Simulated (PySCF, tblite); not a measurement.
# C₆H₄F₂: changes of charge, electronic excitations, EPR parameters, part 2 of 2

tblite 0.8.0 and PySCF 2.14.0. Atoms count from 0.

## (13) Single point (C₆H₄F₂+ (doublet), F[C]1C=C(F)C=C[CH+]1): wB97X-D3(BJ)/ma-def2-TZVP

Geometry: PBE0-D3(BJ)/def2-SVP.

What the job is given:

```
{"job": {"kind": "sp", "xc": "wB97X", "basis": "ma-def2-TZVP", "d3": "d3bj", "grid": 2}, "charge": 1, "multiplicity": 2}
F     -1.790367    -1.777641     0.810404
C     -0.898938    -0.940741     0.406699
C     -1.268555     0.456630     0.404392
C     -0.349372     1.407201    -0.020495
C      0.909559     0.990273    -0.433851
C      1.236801    -0.417640    -0.413246
F      2.417661    -0.748808    -0.806209
C      0.345730    -1.393208     0.001944
H     -2.274413     0.721187     0.742957
H     -0.612624     2.466708    -0.028856
H      1.675756     1.690298    -0.779084
H      0.608574    -2.452826     0.010141
```

Standard output:

```text
final grid: 111944 points
cycle   1  E = -430.6612804448  dE = -2.255e-02  |g| = 1.603e-01  |ddm| = 3.862e-01
cycle   2  E = -430.6666737744  dE = -5.393e-03  |g| = 1.283e-01  |ddm| = 2.185e-01
cycle   3  E = -430.6735189612  dE = -6.845e-03  |g| = 2.576e-02  |ddm| = 8.814e-02
cycle   4  E = -430.6737766984  dE = -2.577e-04  |g| = 7.557e-03  |ddm| = 1.520e-02
cycle   5  E = -430.6739020236  dE = -1.253e-04  |g| = 4.182e-03  |ddm| = 1.456e-02
cycle   6  E = -430.6739351329  dE = -3.311e-05  |g| = 1.419e-03  |ddm| = 7.659e-03
cycle   7  E = -430.6739406234  dE = -5.490e-06  |g| = 5.707e-04  |ddm| = 3.620e-03
cycle   8  E = -430.6739417090  dE = -1.086e-06  |g| = 3.247e-04  |ddm| = 1.507e-03
cycle   9  E = -430.6739422515  dE = -5.425e-07  |g| = 1.748e-04  |ddm| = 1.157e-03
cycle  10  E = -430.6739423673  dE = -1.158e-07  |g| = 8.323e-05  |ddm| = 5.915e-04
cycle  11  E = -430.6739423844  dE = -1.709e-08  |g| = 1.933e-05  |ddm| = 2.657e-04
cycle  12  E = -430.6739423850  dE = -6.186e-10  |g| = 1.145e-05  |ddm| = 5.137e-05
converged SCF energy = -430.6739423850
```

Run time: 48 s. Hardware: 1 thread of Arm Neoverse V2, shared host; peak memory 1.6 GiB.

## (14) Single point (C6H4F2): wB97X-D3(BJ)/ma-def2-TZVP in acetonitrile

Geometry: PBE0-D3(BJ)/def2-SVP.

What the job is given:

```
{"job": {"kind": "sp", "xc": "wB97X", "basis": "ma-def2-TZVP", "d3": "d3bj", "grid": 2, "solvent": "acetonitrile"}, "charge": 0, "multiplicity": 1}
F     -1.999460    -1.801801     0.004287
C     -1.020666    -0.902289     0.000641
C     -1.340333     0.450890    -0.010416
C     -0.300649     1.378866    -0.016251
C      1.030984     0.967626    -0.010586
C      1.303270    -0.395929     0.001845
F      2.567318    -0.807605     0.009289
C      0.294255    -1.351149     0.007393
H     -2.387795     0.754803    -0.014304
H     -0.533328     2.445867    -0.025588
H      1.856715     1.680166    -0.015720
H      0.526594    -2.416150     0.016701
```

Standard output:

```text
final grid: 111944 points
cycle   1  E = -431.0174787941  dE = -4.607e-04  |g| = 1.220e-02  |ddm| = 2.320e-01
cycle   2  E = -431.0175245021  dE = -4.571e-05  |g| = 7.231e-03  |ddm| = 6.203e-02
cycle   3  E = -431.0175351750  dE = -1.067e-05  |g| = 2.401e-03  |ddm| = 1.092e-02
cycle   4  E = -431.0175373269  dE = -2.152e-06  |g| = 1.081e-03  |ddm| = 1.013e-02
cycle   5  E = -431.0175376908  dE = -3.639e-07  |g| = 2.191e-04  |ddm| = 2.304e-03
cycle   6  E = -431.0175377207  dE = -2.998e-08  |g| = 1.148e-04  |ddm| = 6.609e-04
cycle   7  E = -431.0175377293  dE = -8.566e-09  |g| = 3.739e-05  |ddm| = 3.582e-04
converged SCF energy = -431.0175377293
```

Run time: 20 s. Hardware: 1 thread of Arm Neoverse V2, shared host; peak memory 1.6 GiB.

## (15) Single point (C6H4F2+ (doublet), F[C]1C=C(F)C=C[CH+]1): wB97X-D3(BJ)/ma-def2-TZVP in acetonitrile

Geometry: PBE0-D3(BJ)/def2-SVP.

What the job is given:

```
{"job": {"kind": "sp", "xc": "wB97X", "basis": "ma-def2-TZVP", "d3": "d3bj", "grid": 2, "solvent": "acetonitrile"}, "charge": 1, "multiplicity": 2}
F     -1.790367    -1.777641     0.810404
C     -0.898938    -0.940741     0.406699
C     -1.268555     0.456630     0.404392
C     -0.349372     1.407201    -0.020495
C      0.909559     0.990273    -0.433851
C      1.236801    -0.417640    -0.413246
F      2.417661    -0.748808    -0.806209
C      0.345730    -1.393208     0.001944
H     -2.274413     0.721187     0.742957
H     -0.612624     2.466708    -0.028856
H      1.675756     1.690298    -0.779084
H      0.608574    -2.452826     0.010141
```

Standard output:

```text
final grid: 111944 points
cycle   1  E = -430.7624376868  dE = -6.059e-04  |g| = 1.719e-02  |ddm| = 2.502e-01
cycle   2  E = -430.7624647010  dE = -2.701e-05  |g| = 1.835e-02  |ddm| = 5.576e-02
cycle   3  E = -430.7625618646  dE = -9.716e-05  |g| = 1.918e-03  |ddm| = 9.807e-03
cycle   4  E = -430.7625673608  dE = -5.496e-06  |g| = 8.776e-04  |ddm| = 8.590e-03
cycle   5  E = -430.7625691782  dE = -1.817e-06  |g| = 4.737e-04  |ddm| = 2.751e-03
cycle   6  E = -430.7625698982  dE = -7.200e-07  |g| = 2.713e-04  |ddm| = 1.275e-03
cycle   7  E = -430.7625702073  dE = -3.091e-07  |g| = 1.179e-04  |ddm| = 1.109e-03
cycle   8  E = -430.7625702588  dE = -5.147e-08  |g| = 6.180e-05  |ddm| = 3.395e-04
cycle   9  E = -430.7625702767  dE = -1.791e-08  |g| = 1.627e-05  |ddm| = 2.905e-04
cycle  10  E = -430.7625702778  dE = -1.126e-09  |g| = 4.691e-06  |ddm| = 6.731e-05
converged SCF energy = -430.7625702778
```

It took 40 s on 1 thread of Arm Neoverse V2, shared host; peak memory 1.6 GiB.

## (16) Changes of charge: wB97X-D3(BJ)/ma-def2-TZVP

This step combines the energies above: geometries from PBE0-D3(BJ)/def2-SVP, zero-point and thermal terms from PBE0-D3(BJ)/def2-SVP.

What the job is given:

```
{"job": {"kind": "rx", "dirs": [1], "geom": {"xc": "PBE0", "basis": "def2-SVP", "d3": "d3bj", "grid": 1}, "hess": 1, "level": {"xc": "wB97X", "basis": "ma-def2-TZVP", "d3": "d3bj", "solvents": ["acetonitrile"]}}, "charge": 0, "multiplicity": 1}
F     -1.999460    -1.801801     0.004287
C     -1.020666    -0.902289     0.000641
C     -1.340333     0.450890    -0.010416
C     -0.300649     1.378866    -0.016251
C      1.030984     0.967626    -0.010586
C      1.303270    -0.395929     0.001845
F      2.567318    -0.807605     0.009289
C      0.294255    -1.351149     0.007393
H     -2.387795     0.754803    -0.014304
H     -0.533328     2.445867    -0.025588
H      1.856715     1.680166    -0.015720
H      0.526594    -2.416150     0.016701
```

Output (the driver's rows laid out field by field):

```text
ionisation and electron attachment, wB97X-D3(BJ)/ma-def2-TZVP // PBE0-D3(BJ)/def2-SVP

row 1
  change                  oxidation
  charge                  1
  multiplicity            2
  vertical_ev             9.4066
  vertical_s2             0.776
  formula                 C6H4F2
  smiles                  F[C]1C=C(F)C=C[CH+]1
  kept                    yes
  pieces                  1
  point_group             C2v
  adiabatic_electronic_ev 9.2168
  adiabatic_ev            9.1852
  free_energy_ev          9.1587
  s2                      0.776
  bonds_moved             4 5 1.391 1.446; 1 2 1.39 1.445; 0 1 1.329 1.288; 5 6 1.329 1.288
  spin_on                 4 C 0.389; 2 C 0.389; 1 C 0.177; 5 C 0.177
  charge_moved            4 C 0.159; 2 C 0.158; 1 C 0.119; 5 C 0.119
  vertical_back_ev        8.9089
  relaxation_parent_ev    0.3079
  relaxation_ion_ev       0.1898
  reorganisation_ev       0.4977
  solution                solvent acetonitrile, absolute_potential_v 6.8799, solvation_parent_kj -12.82, solvation_ion_kj -232.69
```

Wall time 24 min (1 thread of Arm Neoverse V2, shared host); peak memory 1.6 GiB.

Energy taken up on oxidation, or given off on reduction (eV; adiabatic with zero-point energy):

| change | product | vertical | adiabatic | free energy | reorganisation | ⟨S²⟩ |
| --- | --- | --- | --- | --- | --- | --- |
| oxidation (multiplicity 2) | F[C]1C=C(F)C=C[CH+]1 | 9.41 | 9.19 | 9.16 | 0.50 | 0.78 |

On oxidation to multiplicity 2 charge changes most on C4 (+0.16 e), C2 (+0.16 e), C1 (+0.12 e); the spin sits on C4 (0.39), C2 (0.39), C1 (0.18); the bond C4–C5 goes from 1.391 to 1.446 Å; the absolute potential is 6.88 V in acetonitrile.

## (17) Electronic excitations: TDDFT B3LYP/def2-SVPD

The job, as its differences from that of step 16:

```diff
@@ -1,2 +1,2 @@
-{"job": {"kind": "rx", "dirs": [1], "geom": {"xc": "PBE0", "basis": "def2-SVP", "d3": "d3bj", "grid": 1}, "hess": 1, "level": {"xc": "wB97X", "basis": "ma-def2-TZVP", "d3": "d3bj", "solvents": ["acetonitrile"]}}, "charge": 0, "multiplicity": 1}
+{"job": {"kind": "uv", "xc": "B3LYP", "basis": "def2-SVPD", "nstates": 6, "ntriplets": 0}, "charge": 0, "multiplicity": 1}
 F     -1.999460    -1.801801     0.004287
```

Method: TDDFT B3LYP/def2-SVPD, vertical, gas phase, core orbitals frozen in the response.

Standard output:

```text
coarse grid: 11168 points
cycle   1  E = -430.2931232630  dE =  1.317e+00  |g| = 5.974e-01  |ddm| = 9.112e+00
cycle   2  E = -430.2338613254  dE =  5.926e-02  |g| = 8.325e-01  |ddm| = 2.175e+00
cycle   3  E = -430.3592257510  dE = -1.254e-01  |g| = 1.029e-01  |ddm| = 1.173e+00
cycle   4  E = -430.3615254387  dE = -2.300e-03  |g| = 4.265e-02  |ddm| = 4.392e-01
cycle   5  E = -430.3619923966  dE = -4.670e-04  |g| = 1.234e-02  |ddm| = 1.313e-01
cycle   6  E = -430.3620291245  dE = -3.673e-05  |g| = 3.690e-03  |ddm| = 5.323e-02
cycle   7  E = -430.3620322593  dE = -3.135e-06  |g| = 1.297e-03  |ddm| = 1.003e-02
final grid: 111944 points
cycle   8  E = -430.4298180471  dE = -3.560e-05  |g| = 6.937e-03  |ddm| = 2.536e-01
cycle   9  E = -430.4298021545  dE =  1.589e-05  |g| = 1.152e-02  |ddm| = 3.513e-02
cycle  10  E = -430.4298278258  dE = -2.567e-05  |g| = 6.628e-04  |ddm| = 1.983e-02
cycle  11  E = -430.4298279245  dE = -9.864e-08  |g| = 1.801e-04  |ddm| = 2.458e-03
cycle  12  E = -430.4298279296  dE = -5.140e-09  |g| = 1.186e-04  |ddm| = 8.845e-04
cycle  13  E = -430.4298279334  dE = -3.846e-09  |g| = 1.686e-05  |ddm| = 2.888e-04
cycle  14  E = -430.4298279335  dE = -6.753e-11  |g| = 4.846e-06  |ddm| = 6.872e-05
converged SCF energy = -430.4298279335

Static polarisability (au): isotropic 68.371, principal 41.711 80.454 82.949

Singlet excitations
state   eV       nm        f      main configurations
  1   5.3131    233.4   0.01221   H->L 0.68, H-1->L+1 0.32
  2   6.0837    203.8   0.00015   H->L+1 0.51, H-1->L 0.48
  3   6.9185    179.2   0.00096   H->L+2 0.99
  4   6.9493    178.4   0.51792   H-1->L 0.48, H->L+1 0.47
  5   7.0666    175.5   0.55486   H-1->L+1 0.66, H->L 0.30
  6   7.1387    173.7   0.00003   H->L+3 0.97
```

Run time: 23 s. Hardware: 1 thread of Arm Neoverse V2, shared host; peak memory 0.98 GiB.

The orbitals next to the gap, with their largest atomic shares:

| orbital | eV | atoms |
| --- | --- | --- |
| HOMO−3 | -10.27 | C3 13 %, C2 12 %, C4 12 % |
| HOMO−2 | -10.18 | C3 17 %, C2 14 %, C4 14 % |
| HOMO−1 | -7.56 | C7 29 %, C3 21 %, C1 10 % |
| HOMO | -7.20 | C4 21 %, C2 21 %, C5 15 % |
| LUMO | -0.95 | C3 25 %, C7 20 %, C4 11 % |
| LUMO+1 | -0.62 | C5 20 %, C1 20 %, C4 16 % |
| LUMO+2 | 0.66 | C3 21 %, H9 20 %, C2 12 % |

With each of the 6 states as a Gaussian band of 0.4 eV half-width at 1/e, the curve within the window shown has maxima at 234 nm (ε 490), 177 nm (ε 43,000) L/(mol cm). Beyond the last state computed it falls off for lack of states. The curve at chosen wavelengths:

| nm | ε (L/mol/cm) |
| --- | --- |
| 167 | 14157 |
| 171 | 28890 |
| 175 | 40625 |
| 179 | 41293 |
| 182 | 34640 |
| 186 | 21965 |
| 190 | 11137 |
| 194 | 4646 |
| 198 | 1638 |
| 202 | 506 |
| 205 | 206 |
| 209 | 92 |
| 213 | 107 |
| 217 | 178 |
| 221 | 278 |
| 225 | 381 |
| 228 | 443 |
| 232 | 490 |
| 236 | 486 |
| 240 | 437 |
| 244 | 360 |
| 248 | 274 |
| 251 | 213 |
| 255 | 144 |
| 259 | 91 |
| 263 | 55 |

Further results of this job:

| property | computed |
| --- | --- |
| dipole moment (D) | 1.48 |
| polarisability (Å³) | 10.13 |
| HOMO–LUMO gap (eV) | 6.25 |
| −ε(HOMO) (eV) | 7.20 |

## (18) EPR parameters (C₆H₄F₂+ (doublet), F[C]1C=C(F)C=C[CH+]1): UKS B3LYP, pcH-1 on C F H

What the job is given:

```
{"job": {"kind": "epr", "basis": "pcH-1"}, "charge": 1, "multiplicity": 2}
F     -1.790367    -1.777641     0.810404
C     -0.898938    -0.940741     0.406699
C     -1.268555     0.456630     0.404392
C     -0.349372     1.407201    -0.020495
C      0.909559     0.990273    -0.433851
C      1.236801    -0.417640    -0.413246
F      2.417661    -0.748808    -0.806209
C      0.345730    -1.393208     0.001944
H     -2.274413     0.721187     0.742957
H     -0.612624     2.466708    -0.028856
H      1.675756     1.690298    -0.779084
H      0.608574    -2.452826     0.010141
```

Method: UKS B3LYP, pcH-1 on C F H, non-relativistic, mean-field spin-orbit, GIAO.

Standard output:

```text
UKS, coarse grid
  cycle   1  E = -430.32073646  |g| = 4.85e-01
  cycle   2  E = -430.18229730  |g| = 8.25e-01
  cycle   3  E = -430.40359656  |g| = 8.54e-02
  cycle   4  E = -430.40542941  |g| = 4.39e-02
  cycle   5  E = -430.40624301  |g| = 6.68e-03
  cycle   6  E = -430.40627579  |g| = 3.33e-03
  cycle   7  E = -430.40628494  |g| = 1.77e-03
  cycle   8  E = -430.40628856  |g| = 6.36e-04
UKS, final grid
  cycle   1  E = -430.40615011  |g| = 1.09e-03
  cycle   2  E = -430.40614831  |g| = 2.10e-03
  cycle   3  E = -430.40615075  |g| = 2.39e-04
  cycle   4  E = -430.40615078  |g| = 4.76e-05
  cycle   5  E = -430.40615079  |g| = 3.31e-05
  cycle   6  E = -430.40615079  |g| = 1.06e-05
E = -430.40615079 Eh   <S^2> = 0.7652 (exact 0.7500)
g shifts (ppm)      1          2          3
  rmc          -191       -191       -191
  gc             -3         46         39
  oz_so         -66       1843       2607
  total        -259       1698       2456
hyperfine (MHz)  atom isotope    a_iso     a_fc   dipolar eigenvalues
    0   19F      57.63      57.63   -138.48   -137.33    275.81
    1   13C       4.12       4.12    -18.33    -16.44     34.77
    2   13C      29.17      29.17    -33.26    -31.85     65.11
    3   13C     -29.18     -29.18    -19.41      8.86     10.55
    4   13C      29.23      29.23    -33.30    -31.90     65.20
    5   13C       4.09       4.09    -18.31    -16.42     34.74
    6   19F      57.50      57.50   -138.12   -137.02    275.14
    7   13C     -16.18     -16.18    -10.07      4.89      5.18
    8    1H     -27.86     -27.86    -15.10     -2.94     18.03
    9    1H       6.45       6.45     -3.42      0.14      3.27
   10    1H     -27.89     -27.89    -15.12     -2.94     18.06
   11    1H       2.66       2.66     -2.78      1.22      1.55
```

Wall time 41 s (1 thread of Arm Neoverse V2, shared host); peak memory 0.98 GiB.

Principal g values 2.00206, 2.00402, 2.00478; g(iso) = 2.00362, against 2.00232 for a free electron.

Hyperfine couplings; where a row names several nuclei, a(iso) is their mean (it holds for fast rotation or exchange) and the dipolar term the largest among them:

| nuclei | isotope | a(iso) (MHz) | a(iso) (G, at g = 2.0023) | largest dipolar term (MHz) |
| --- | --- | --- | --- | --- |
| F0, F6 | 19F | 57.6 | 20.5 | 275.8 |
| C2, C4 | 13C | 29.2 | 10.4 | 65.2 |
| C3 | 13C | -29.2 | -10.4 | -19.4 |
| H8, H10 | 1H | -27.9 | -9.9 | 18.1 |
| C7 | 13C | -16.2 | -5.8 | -10.1 |
| H9 | 1H | 6.5 | 2.3 | -3.4 |
| C1, C5 | 13C | 4.1 | 1.5 | 34.8 |
| H11 | 1H | 2.7 | 0.9 | -2.8 |

Mulliken spin populations:

| atom | value (e) |
| --- | --- |
| F0 | 0.06 |
| C1 | 0.18 |
| C2 | 0.40 |
| C3 | -0.17 |
| C4 | 0.40 |
| C5 | 0.18 |
| F6 | 0.06 |
| C7 | -0.08 |
| H8 | -0.02 |
| H9 | 0.00 |
| H10 | -0.02 |
| H11 | 0.00 |

In first order the couplings over 0.8 MHz of 19F, 1H give 36 distinct lines over 64.2 G, if the averaged nuclei exchange fast.

## (19) Spectra of the species

What the job is given:

```
{"job": {"kind": "rx", "dirs": [1], "geom": {"xc": "PBE0", "basis": "def2-SVP", "d3": "d3bj", "grid": 1}, "hess": 1, "level": {"xc": "wB97X", "basis": "ma-def2-TZVP", "d3": "d3bj", "solvents": ["acetonitrile"]}, "spectra": true}, "charge": 0, "multiplicity": 1}
F     -1.999460    -1.801801     0.004287
C     -1.020666    -0.902289     0.000641
C     -1.340333     0.450890    -0.010416
C     -0.300649     1.378866    -0.016251
C      1.030984     0.967626    -0.010586
C      1.303270    -0.395929     0.001845
F      2.567318    -0.807605     0.009289
C      0.294255    -1.351149     0.007393
H     -2.387795     0.754803    -0.014304
H     -0.533328     2.445867    -0.025588
H      1.856715     1.680166    -0.015720
H      0.526594    -2.416150     0.016701
```

Standard output:

```text
uv Fc1cccc(F)c1 +0: TDDFT B3LYP/def2-SVPD, vertical, gas phase, core orbitals frozen in the response
epr F[C]1C=C(F)C=C[CH+]1 +1: UKS B3LYP, pcH-1 on C F H, non-relativistic, mean-field spin-orbit, GIAO
```

Run time: 64 s. Hardware: 1 thread of Arm Neoverse V2, shared host; peak memory 0.98 GiB.

This step only lists the spectra that were run on the species above.

## (20) Outcome

What follows sums up all 2 parts.

| quantity | value |
| --- | --- |
| strongest single infrared mode (GFN2-xTB) | 1466 cm⁻¹, 111 km/mol |
| zero-point energy (GFN2-xTB) | 51.1 kcal/mol |
| point group | C2v |
| rotational constants (main isotopes) | 3.76, 1.77, 1.20 GHz |
| ionisation energy (wB97X-D3(BJ)/ma-def2-TZVP) | vertical 9.41 eV, adiabatic 9.19 eV |
| lowest singlet (B3LYP/def2-SVPD) | 5.31 eV (233 nm), f = 0.012 |
| brightest single state of those computed | state 5, 7.07 eV, f = 0.555 |

All 30 modes are real, so the xTB geometry is a minimum. The strongest single mode, at 1466 cm⁻¹, has its largest shares on C3, C1 and C5 (the list is cut at 3 atoms). Unscaled tight-binding wavenumbers are off by several per cent, some by more. Its intensities can rank the bands wrongly. The optimisation took 4 steps and gained 0.032 eV; among the close pairs (by a distance rule), F0–C1 changed most, from 1.345 to 1.329 Å (PBE0/def2-SVP). At wB97X-D3(BJ)/ma-def2-TZVP, relaxation with the zero-point term after oxidation moves the energy taken up from 9.41 eV (vertical) to 9.19 eV (adiabatic, with zero-point energy). The lowest singlet, at 5.31 eV, is HOMO→LUMO 0.68, HOMO−1→LUMO+1 0.32 and is weak; of the 6 states computed, the strongest absorption comes from state 5 at 7.07 eV.
